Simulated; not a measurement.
Debugging the interaction energy of a dimer with the counterpoise correction of C2H3Br, SMILES C=CBr (unnamed code through its Python package).

Run as a notebook:

**Cell 1**
```python
import dft

FIRST = [
    ('C', (-0.5245, 0.1724, -0.4481)),
    ('C', (0.4175, 0.0111, 0.4061)),
    ('Br', (1.1599, -1.637, 0.7219)),
    ('H', (-0.9255, -0.5848, -1.0424)),
    ('H', (-0.9809, 1.2035, -0.6258)),
    ('H', (0.8536, 0.835, 0.9884)),
]
SECOND = [
    ('C', (-3.4913, -0.1327, 0.3546)),
    ('C', (-4.7231, -0.4366, 0.5369)),
    ('Br', (-5.9753, 0.8337, 0.9676)),
    ('H', (-3.1025, 0.8335, 0.4053)),
    ('H', (-2.7239, -0.9372, 0.0957)),
    ('H', (-5.1158, -1.458, 0.4336)),
]
```

**Cell 2**
```python
def energy(atoms, ghosts=()):
    molecule = dft.Crystal.molecule()
    for symbol, xyz in atoms:
        molecule = molecule.atom(symbol, xyz)
    calc = molecule.calculation().functional('b3lyp')
    deck = calc.input()
    if ghosts:
        deck = deck.set(dft.key.basis.gaussian.ghost_atoms, [{'symbol': s, 'position_ang': list(xyz)} for s, xyz in ghosts])
    return dft.Session.from_dict(deck).plan().execute().report['free_energy_ev']

# ghost atoms carry the functions of the partner
both = energy(FIRST + SECOND)
alone = energy(FIRST) + energy(SECOND)
ghosted = energy(FIRST, SECOND) + energy(SECOND, FIRST)
print(f'dimer {both:.6f} eV')
print(f'interaction, uncorrected   {96.485332 * (both - alone):8.3f} kJ/mol')
print(f'interaction, counterpoise  {96.485332 * (both - ghosted):8.3f} kJ/mol')
print(f'basis-set superposition    {96.485332 * (alone - ghosted):8.3f} kJ/mol')
```
Output:
```text
Traceback (most recent call last):
  File "<cell 2>", line 12, in <module>
    both = energy(FIRST + SECOND)
  File "<cell 2>", line 9, in energy
    return dft.Session.from_dict(deck).plan().execute().report['free_energy_ev']
           ~~~~~~~~~~~~~~~~~~~~~~~~^^^^^^
dft.RefusalError: crystal.periodic: [false, false, false] — plane waves serve no molecule in free space; run it in a periodic box (the manual's SCF settings, § Molecules in a box). Leave crystal.periodic out and type crystal.lattice, kpoints, scf.occupations.method, an open shell's moments and, for an ion, output.charged_corrections. Or set basis.gaussian
```

Find the fault and give the corrected session.

The fault: no basis is stated. The change:

```diff
--- before
+++ after
@@
         molecule = molecule.atom(symbol, xyz)
-    calc = molecule.calculation().functional('b3lyp')
+    calc = (
+        molecule.calculation()
+        .basis(gaussian='def2-SVP')
+        .functional('b3lyp')
+    )
     deck = calc.input()
```

The cells in order, each with its output:

(earlier cells as before)

```python
def energy(atoms, ghosts=()):
    molecule = dft.Crystal.molecule()
    for symbol, xyz in atoms:
        molecule = molecule.atom(symbol, xyz)
    calc = (
        molecule.calculation()
        .basis(gaussian='def2-SVP')
        .functional('b3lyp')
    )
    deck = calc.input()
    if ghosts:
        deck = deck.set(dft.key.basis.gaussian.ghost_atoms, [{'symbol': s, 'position_ang': list(xyz)} for s, xyz in ghosts])
    return dft.Session.from_dict(deck).plan().execute().report['free_energy_ev']

# ghost atoms carry the functions of the partner
both = energy(FIRST + SECOND)
alone = energy(FIRST) + energy(SECOND)
ghosted = energy(FIRST, SECOND) + energy(SECOND, FIRST)
print(f'dimer {both:.6f} eV')
print(f'interaction, uncorrected   {96.485332 * (both - alone):8.3f} kJ/mol')
print(f'interaction, counterpoise  {96.485332 * (both - ghosted):8.3f} kJ/mol')
print(f'basis-set superposition    {96.485332 * (alone - ghosted):8.3f} kJ/mol')
```

    dimer -144317.834491 eV
    interaction, uncorrected      9.827 kJ/mol
    interaction, counterpoise    12.069 kJ/mol
    basis-set superposition       2.241 kJ/mol

Total energies depend on the basis set; only differences at equal settings carry meaning. The dimer is a generated trial pose of unrelaxed monomers, not a minimum, so the figure is no binding energy, and the basis set is small. b3lyp holds the VWN-RPA fit, as in Gaussian; the form of ORCA and Turbomole is b3lyp5. This level lacks the dispersion part of the attraction (electrostatics and induction are there), which can decide the sign where the interaction is weak. Wall time of the script: 7.3 s on 1 thread of AMD EPYC 9R45 (Zen 5) (shared host), peak memory 0.47 GiB.

(Lines on the test bed's own set-up are left out of the output.)
